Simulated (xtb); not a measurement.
**C2H3ClSi (SMILES C=C[Si]Cl): GFN1-xTB**

Aim: the vertical ionisation energy of C2H3ClSi at GFN1-xTB, from 2 runs. 

Program for the calculation: xtb 6.7.1.

15 further runs of the same task are left out: 15 set aside as unsound or not needed.

## (1) The molecule

C2H3ClSi: 7 atoms, total charge 0, spin state triplet. As SMILES, `C=C[Si]Cl`. The coordinates come from a GFN2-xTB relaxation.

Bond lengths: C1–C2 1.349 Å, C2–Si3 1.842 Å, Si3–Cl4 2.056 Å, C1–H5 1.076 Å, C1–H6 1.075 Å, C2–H7 1.081 Å. Angles: C1–C2–Si3 124.0°, C2–Si3–Cl4 120.8°, C1–C2–H7 119.5°, Si3–C2–H7 116.5°, C2–C1–H5 120.8°, C2–C1–H6 122.6°, H5–C1–H6 116.7°.

## (2) Energy and gradient at GFN1-xTB

input.inp reads:

```
$chrg 0
$spin 2
$end
```

in.coord reads:

```
$coord angs
    -0.2010700     0.9717000     0.2524700  C
     0.7393700     0.0128100     0.1306600  C
     0.3908100    -1.7038100    -0.4379300  Si
    -1.5196200    -2.2793800    -0.9345000  Cl
     0.0601300     1.9589600     0.5913400  H
    -1.2367100     0.7994200     0.0214100  H
     1.7670800     0.2402900     0.3765500  H
$end
```

Command:

```bash
xtb in.coord --grad --gfn1 --input input.inp > xtb.out 2> xtb.err
```

The program printed:

```text
* xtb version 6.7.1
[...]
[WARNING] Please study the warnings concerning your input carefully
-1- prog_main_parseArguments: The use of '--gfn1' is discouraged, please use '--gfn 1' next time
########################################################################
[...]
          :  # basis functions                  34          :
[...]
          :  # electrons                        22          :
[...]
          :  Hamiltonian                  GFN1-xTB          :
[...]
          :  net charge                          0          :
          :  unpaired electrons                  2          :
[...]
   *** convergence criteria satisfied after 11 iterations ***
[...]
         ::                     SUMMARY                     ::
         :::::::::::::::::::::::::::::::::::::::::::::::::::::
         :: total energy             -11.827828325557 Eh    ::
         :: gradient norm              0.045726441292 Eh/a0 ::
         :: HOMO-LUMO gap              1.955206314284 eV    ::
         ::.................................................::
         :: SCC energy               -11.949404754269 Eh    ::
         :: -> electrostatic           0.002008997931 Eh    ::
         :: repulsion energy           0.124177844997 Eh    ::
         :: dispersion energy         -0.002601416285 Eh    ::
         :: halogen bond corr.         0.000000000000 Eh    ::
         :: add. restraining           0.000000000000 Eh    ::
         :: total charge              -0.000000000000 e     ::
         :::::::::::::::::::::::::::::::::::::::::::::::::::::
[...]
        12        1.0000           -0.2836866              -7.7195 (HOMO)
        13                         -0.2118341              -5.7643 (LUMO)
[...]
     #   Z sym  total        # sym  WBO       # sym  WBO       # sym  WBO
 ---------------------------------------------------------------------------
     1   6 C    3.855 --     2 C    1.576     6 H    0.974     5 H    0.962
                             3 Si   0.326
     2   6 C    3.928 --     1 C    1.576     3 Si   1.341     7 H    0.936
     3  14 Si   3.200 --     4 Cl   1.450     2 C    1.341     1 C    0.326
     4  17 Cl   1.548 --     3 Si   1.450
     5   1 H    1.006 --     1 C    0.962
     6   1 H    1.006 --     1 C    0.974
     7   1 H    1.012 --     2 C    0.936
 ---------------------------------------------------------------------------
[...]
          | TOTAL ENERGY              -11.827828325557 Eh   |
          | GRADIENT NORM               0.045726441292 Eh/α |
          | HOMO-LUMO GAP               1.955206314284 eV   |
           -------------------------------------------------
[...]
```

Standard error:

```text
normal termination of xtb
```

It took 0.029 s on 1 thread of Intel Xeon 6975P-C (Granite Rapids), shared host.

## (3) The doublet cation at the same level

input.inp reads:

```
$chrg 1
$spin 1
$end
```

input.xyz reads:

```xyz
7
start
C     -0.20107     0.97170     0.25247
C      0.73937     0.01281     0.13066
Si     0.39081    -1.70381    -0.43793
Cl    -1.51962    -2.27938    -0.93450
H      0.06013     1.95896     0.59134
H     -1.23671     0.79942     0.02141
H      1.76708     0.24029     0.37655
```

Command:

```bash
xtb input.xyz --gfn 1 --input input.inp --grad --parallel 1 > input.out
```

The program printed:

```text
* xtb version 6.7.1
[...]
          :  # basis functions                  34          :
[...]
          :  # electrons                        21          :
[...]
          :  Hamiltonian                  GFN1-xTB          :
[...]
          :  net charge                          1          :
          :  unpaired electrons                  1          :
[...]
   *** convergence criteria satisfied after 11 iterations ***
[...]
         ::                     SUMMARY                     ::
         :::::::::::::::::::::::::::::::::::::::::::::::::::::
         :: total energy             -11.439909978544 Eh    ::
         :: gradient norm              0.067046581991 Eh/a0 ::
         :: HOMO-LUMO gap              1.867224316020 eV    ::
         ::.................................................::
         :: SCC energy               -11.561486407256 Eh    ::
         :: -> electrostatic           0.091260891609 Eh    ::
         :: repulsion energy           0.124177844997 Eh    ::
         :: dispersion energy         -0.002601416285 Eh    ::
         :: halogen bond corr.         0.000000000000 Eh    ::
         :: add. restraining           0.000000000000 Eh    ::
         :: total charge               1.000000000000 e     ::
         :::::::::::::::::::::::::::::::::::::::::::::::::::::
[...]
        11        1.0000           -0.5649146             -15.3721 (HOMO)
        12                         -0.4962954             -13.5049 (LUMO)
[...]
     #   Z sym  total        # sym  WBO       # sym  WBO       # sym  WBO
 ---------------------------------------------------------------------------
     1   6 C    3.961 --     2 C    1.844     6 H    0.968     5 H    0.953
                             3 Si   0.190
     2   6 C    3.944 --     1 C    1.844     3 Si   1.083     7 H    0.919
     3  14 Si   3.036 --     4 Cl   1.682     2 C    1.083     1 C    0.190
     4  17 Cl   1.800 --     3 Si   1.682
     5   1 H    0.994 --     1 C    0.953
     6   1 H    1.000 --     1 C    0.968
     7   1 H    0.997 --     2 C    0.919
 ---------------------------------------------------------------------------
[...]
          | TOTAL ENERGY              -11.439909978544 Eh   |
          | GRADIENT NORM               0.067046581991 Eh/α |
          | HOMO-LUMO GAP               1.867224316020 eV   |
           -------------------------------------------------
[...]
```

Standard error:

```text
normal termination of xtb
```

It took 0.025 s on 1 thread of Intel Xeon 6975P-C (Granite Rapids), shared host.

## (4) Outcome

At GFN1-xTB:

| quantity | value |
| --- | --- |
| triplet C2H3ClSi: total energy | -11.82783 Eh |
| triplet C2H3ClSi: dipole moment | 2.03 D |
| triplet C2H3ClSi: HOMO energy (partly filled) | -7.72 eV |
| triplet C2H3ClSi: LUMO energy | -5.76 eV |
| triplet C2H3ClSi: dispersion energy | -6.83 kJ/mol |
| triplet C2H3ClSi: largest force on an atom | 1.691 eV/Å |
| doublet cation: total energy | -11.43991 Eh |
| doublet cation: HOMO energy (partly filled) | -15.37 eV |
| doublet cation: LUMO energy | -13.50 eV |
| doublet cation: dispersion energy | -6.83 kJ/mol |
| doublet cation: largest force on an atom | 2.490 eV/Å |
| vertical ionisation energy (to the doublet cation) | 10.556 eV |

In words: The vertical ionisation energy comes to 10.56 eV (1018 kJ/mol). The largest force (triplet C2H3ClSi) is 1.69 eV/Å: the shape isn't a stationary point for this species at this level. xTB total energies overstate such differences by several eV unless an empirical shift is taken off; none is applied here. Mulliken charges (doublet cation) run from -0.04 on C2 to +0.60 on Si3.
